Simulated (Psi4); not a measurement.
# U-revPBE/6-31G(d) (spherical functions) run of Si2NH5F (SMILES F[SiH2]N[SiH2])

What is the vertical doublet–quartet gap of Si2NH5F at U-revPBE/6-31G* (spherical functions)? 

The results are computed with Psi4 1.11.

### 1 Starting point

Si2NH5F: 9 atoms, total charge 0, spin state doublet. As SMILES, `F[SiH2]N[SiH2]`. The shape is that of a PBE0-D4/def2-TZVP optimisation. This is one conformer, not always the lowest.

Bond lengths: F1–Si2 1.600 Å, Si2–N3 1.712 Å, N3–Si4 1.736 Å, Si2–H5 1.480 Å, Si2–H6 1.477 Å, N3–H7 1.012 Å, Si4–H8 1.489 Å, Si4–H9 1.494 Å. Some angles: F1–Si2–N3 112.4°, Si2–N3–Si4 128.4°, F1–Si2–H5 106.1°, F1–Si2–H6 106.9°, N3–Si2–H5 109.2°, N3–Si2–H6 108.5°, Si2–N3–H7 115.7°, Si4–N3–H7 115.2°, N3–Si4–H8 106.6°, N3–Si4–H9 109.5°.

### 2 Energy and forces at U-revPBE/6-31G(d) (spherical functions)

File fh5nsi2.xyz:

```xyz
9
FH5NSi2
F     -1.778200     1.208900    -1.181800
Si    -0.288000     1.123600    -0.604900
N      0.241500    -0.491400    -0.403000
Si     0.023600    -1.533600     0.967900
H      0.576300     1.799100    -1.598800
H     -0.302800     1.779800     0.718800
H      0.600400    -0.942200    -1.234500
H     -0.246300    -0.650000     2.136200
H      1.261800    -2.340700     1.182700
```

File run.py:

```python
import psi4

psi4.set_memory('2200 MB')
psi4.set_num_threads(1)
psi4.set_output_file('run.log', False)

with open('fh5nsi2.xyz') as f:
    atoms = ''.join(f.readlines()[2:])
geom = psi4.geometry('0 2\n' + atoms + 'symmetry c1\nno_reorient\nno_com')

psi4.set_options({
    'basis': '6-31G*',
    'reference': 'uks',
    'puream': True,
    'e_convergence': 1e-09,
    'd_convergence': 1e-08,
    'scf_type': 'pk',
    'dft_radial_points': 99,
    'dft_spherical_points': 590,
    'maxiter': 100,
})

energy_value, wavefunction = psi4.gradient("revpbe", return_wfn=True)
psi4.oeprop(wavefunction, "QUADRUPOLE", "WIBERG_LOWDIN_INDICES", "MULLIKEN_CHARGES")
print('gradient / Eh bohr^-1')
print(energy_value.np.round(6))
print(f'energy = {wavefunction.energy():.10f} Eh')
for k, v in sorted(psi4.core.scalar_variables().items()):
    print(f'{k:45s} {v:18.10f}')
```

Command:

```console
$ python run.py
```

run.log:

```text
[...]
  Running in c1 symmetry.
[...]
  Nuclear repulsion =  217.045251544568430
[...]
  Multiplicity = 2
[...]
  Nalpha       = 25
  Nbeta        = 24
[...]
    Number of basis functions: 74
[...]
   @UKS iter   1:  -736.05414300981693   -1.12188e-01   1.20122e-02 DIIS/ADIIS
[...]
   @UKS iter  13:  -736.40924333573503   -5.79803e-12   7.88898e-09 DIIS
[...]
   @S^2 Observed:                7.514440673E-01
[...]
  @UKS Final Energy:  -736.40924333573503
   => Energetics <=
    Nuclear Repulsion Energy =            217.0452515445684298
    One-Electron Energy =               -1451.4714980028118134
    Two-Electron Energy =                 559.0135674064451905
    DFT Exchange-Correlation Energy =     -60.9965642839368201
    Empirical Dispersion Energy =           0.0000000000000000
    VV10 Nonlocal Energy =                  0.0000000000000000
    Total Energy =                       -736.4092433357350274
  UHF NO Occupations:
  HONO-2 :   23  A 1.9998461
  HONO-1 :   24  A 1.9995477
[...]
  -Total Gradient:
     Atom            X                  Y                   Z
    ------   -----------------  -----------------  -----------------
       1        0.023184840287    -0.001868823104     0.009299148161
       2       -0.008067536141    -0.011500021363    -0.003975694430
       3       -0.006433904998     0.001669682136     0.001500100740
       4        0.007051471671     0.011487752352    -0.008279782809
       5       -0.005406291927    -0.002414856716     0.003872382096
       6       -0.001795716804    -0.002188837088    -0.005865239800
       7       -0.003834250961     0.004924313518     0.009265811538
       8        0.000418699854    -0.003077978111    -0.004509212837
       9       -0.005166554662     0.002929360474    -0.001347974860
[...]
 Multipole Moments:
 ------------------------------------------------------------------------------------
     Multipole            Electronic (a.u.)      Nuclear  (a.u.)        Total (a.u.)
 ------------------------------------------------------------------------------------
 L = 1.  Multiply by 2.5417464519 to convert [e a0] to [Debye]
 Dipole X            :         31.0234148          -30.4727786            0.5506362
 Dipole Y            :         -2.7382497            2.5441383           -0.1941114
 Dipole Z            :         13.3604597          -13.5508481           -0.1903884
 Magnitude           :                                                    0.6141068
 L = 2.  Multiply by 1.3450342976 to convert [e a0^2] to [Debye ang]
 Quadrupole XX       :       -147.4453484          115.9607562          -31.4845922
 Quadrupole XY       :        100.5376409         -100.2610783            0.2765626
[...]
```

The script printed:

```text
gradient / Eh bohr^-1
[[ 0.023185 -0.001869  0.009299]
 [-0.008068 -0.0115   -0.003976]
 [-0.006434  0.00167   0.0015  ]
 [ 0.007051  0.011488 -0.00828 ]
 [-0.005406 -0.002415  0.003872]
 [-0.001796 -0.002189 -0.005865]
 [-0.003834  0.004924  0.009266]
 [ 0.000419 -0.003078 -0.004509]
 [-0.005167  0.002929 -0.001348]]
energy = -736.4092433357 Eh
CURRENT ENERGY                                   -736.4092433357
CURRENT REFERENCE ENERGY                         -736.4092433357
DD SOLVATION ENERGY                                 0.0000000000
DFT FUNCTIONAL TOTAL ENERGY                      -736.4092433357
DFT TOTAL ENERGY                                 -736.4092433357
DFT VV10 ENERGY                                     0.0000000000
DFT XC ENERGY                                     -60.9965642839
GRID ELECTRONS ALPHA                               25.0000004181
GRID ELECTRONS BETA                                24.0000004250
GRID ELECTRONS TOTAL                               49.0000008430
NUCLEAR REPULSION ENERGY                          217.0452515446
ONE-ELECTRON ENERGY                             -1451.4714980028
PCM POLARIZATION ENERGY                             0.0000000000
PE ENERGY                                           0.0000000000
SCF ITERATION ENERGY                             -736.4092433357
SCF ITERATIONS                                     13.0000000000
SCF TOTAL ENERGY                                 -736.4092433357
TWO-ELECTRON ENERGY                               559.0135674064
XC GRID RADIAL POINTS                              99.0000000000
XC GRID SPHERICAL POINTS                          590.0000000000
XC GRID TOTAL POINTS                           498461.0000000000
```

It took 21 s on 1 thread of Intel Xeon 6975P-C (Granite Rapids), shared host; peak memory 1.2 GiB.

### 3 The quartet, same level

File input.inp:

```
memory 2200 MB

molecule molecule1 {
  0 4
  F     -1.778200     1.208900    -1.181800
  Si    -0.288000     1.123600    -0.604900
  N      0.241500    -0.491400    -0.403000
  Si     0.023600    -1.533600     0.967900
  H      0.576300     1.799100    -1.598800
  H     -0.302800     1.779800     0.718800
  H      0.600400    -0.942200    -1.234500
  H     -0.246300    -0.650000     2.136200
  H      1.261800    -2.340700     1.182700
  symmetry c1
  no_reorient
  no_com
}

set globals {
  basis 6-31G*
  reference uks
  puream true
  e_convergence 1e-09
  d_convergence 1e-08
  scf_type pk
  dft_radial_points 99
  dft_spherical_points 590
  maxiter 100
}

e = gradient("revpbe")
print_variables()
```

Command:

```console
$ psi4 -i input.inp -o input.out -n 1
```

input.out:

```text
[...]
  Running in c1 symmetry.
[...]
  Nuclear repulsion =  217.045251544568430
[...]
  Multiplicity = 4
[...]
  Nalpha       = 26
  Nbeta        = 23
[...]
    Number of basis functions: 74
[...]
   @UKS iter   1:  -735.65678744427134    2.85167e-01   1.28864e-02 DIIS/ADIIS
[...]
   @UKS iter  17:  -736.16120906713263   -6.82121e-13   4.71117e-09 DIIS
[...]
   @S^2 Observed:                3.753896142E+00
[...]
  @UKS Final Energy:  -736.16120906713263
   => Energetics <=
    Nuclear Repulsion Energy =            217.0452515445684298
    One-Electron Energy =               -1449.7722642774538144
    Two-Electron Energy =                 557.4996454441827609
    DFT Exchange-Correlation Energy =     -60.9338417784299793
    Empirical Dispersion Energy =           0.0000000000000000
    VV10 Nonlocal Energy =                  0.0000000000000000
    Total Energy =                       -736.1612090671326314
  UHF NO Occupations:
  HONO-2 :   24  A 1.0000000
  HONO-1 :   25  A 1.0000000
[...]
 Multipole Moments:
 ------------------------------------------------------------------------------------
     Multipole            Electronic (a.u.)      Nuclear  (a.u.)        Total (a.u.)
 ------------------------------------------------------------------------------------
 L = 1.  Multiply by 2.5417464519 to convert [e a0] to [Debye]
 Dipole X            :         31.0620400          -30.4727786            0.5892613
 Dipole Y            :         -2.0831273            2.5441383            0.4610109
 Dipole Z            :         13.1662375          -13.5508481           -0.3846106
 Magnitude           :                                                    0.8412403
[...]
  -Total Gradient:
     Atom            X                  Y                   Z
    ------   -----------------  -----------------  -----------------
       1        0.025552989246     0.005084046963     0.009372907526
       2       -0.003669333333    -0.073095969169    -0.000180468248
       3       -0.014292842867    -0.008819633640     0.024824621294
       4        0.024519599039     0.063930713589    -0.068566307175
       5       -0.004821156463    -0.001536203128     0.001768184345
       6       -0.003781339638    -0.002301694185    -0.005329894381
       7       -0.014186452324     0.024619802006     0.041340419364
       8        0.003277451063    -0.003849645747    -0.003288352136
       9       -0.012647847684    -0.004070210713     0.000018014354
[...]
```

It took 25 s on 1 thread of Intel Xeon 6975P-C (Granite Rapids), shared host; peak memory 1.2 GiB.

### 4 Results

Level: U-revPBE/6-31G* (spherical functions).

| quantity | value |
| --- | --- |
| doublet: total energy | -736.40924 Eh |
| doublet: dipole moment | 1.56 D |
| doublet: HOMO energy (highest over α and β) | -4.51 eV |
| doublet: LUMO energy (lowest over α and β) | -2.83 eV |
| doublet: ⟨S²⟩ | 0.751 |
| doublet: largest force on an atom | 1.288 eV/Å |
| quartet: total energy | -736.16121 Eh |
| quartet: dipole moment | 2.14 D |
| quartet: HOMO energy (highest over α and β) | -1.31 eV |
| quartet: ⟨S²⟩ | 3.754 |
| quartet: largest force on an atom | 4.983 eV/Å |
| vertical energy of the quartet above the doublet | 6.749 eV |

In words: At this shape the quartet lies 6.75 eV (651 kJ/mol) above the doublet. The largest force (doublet) is 1.29 eV/Å: the shape isn't a stationary point for this species at this level. With no_com the log's rotational constants are taken about the origin, not the centre of mass, so they aren't the molecule's. Mulliken charges (doublet) run from -0.77 on N3 to +0.74 on Si2; they depend strongly on the basis.
